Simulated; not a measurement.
# LuTe: the cost of one run

Method: DFT, PBEsol, PAW with the program's default frozen-core files, scalar-relativistic.

2 further runs of the same task are left out: 2 that didn't finish. Runs told in other sessions of the task aren't counted.

## (1) The structure to begin with

Symmetry: Fm-3m, No. 225, cubic system. Conventional cell: a = 5.961 Å, b = 5.961 Å, c = 5.961 Å, α = 90.00°, β = 90.00°, γ = 90.00°. Lu (site symmetry m-3m) is surrounded by 6 Te at 2.98 Å. Te (site symmetry m-3m) has 6 Lu at 2.98 Å in its first shell of neighbours.

Structure file:

```xyz
2
Lattice="0.0000 2.9805 2.9805 2.9805 0.0000 2.9805 2.9805 2.9805 0.0000" Properties=species:S:1:pos:R:3 pbc="T T T"
Lu    0.0000    0.0000    0.0000
Te    2.9805    2.9805    2.9805
```

Atoms are numbered in the order of the input: Lu1, Te2.

## (2) Shortest bond scaled by 1, PAW

input.yaml reads:

```yaml
crystal:
  lattice:
    - [0.0, 2.9805, 2.9805]
    - [2.9805, 0.0, 2.9805]
    - [2.9805, 2.9805, 0.0]
  atoms:
    - { symbol: Lu, position: [0.0, 0.0, 0.0] }
    - { symbol: Te, position: [0.5, 0.5, 0.5] }
kpoints:
  mp_grid: { grid: [9, 9, 9] }
scf:
  occupations: { method: fermi_dirac, width: 0.05 }
hamiltonian:
  xc: pbesol
  pseudopotentials: { kind: paw }
output:
  forces: true
  stress: true
  eigenvalues: true
  populations: true
```

Started as:

```
> dft run input.yaml --threads 1 --pin off --max-ram 2048MiB --backend cpu --events-out ev --progress --plain --runs-dir out
```

Q: Estimate wall time and peak memory on 1 thread of Arm Neoverse V2, shared host.

About 3.9 s, with a peak of 0.36 GiB.
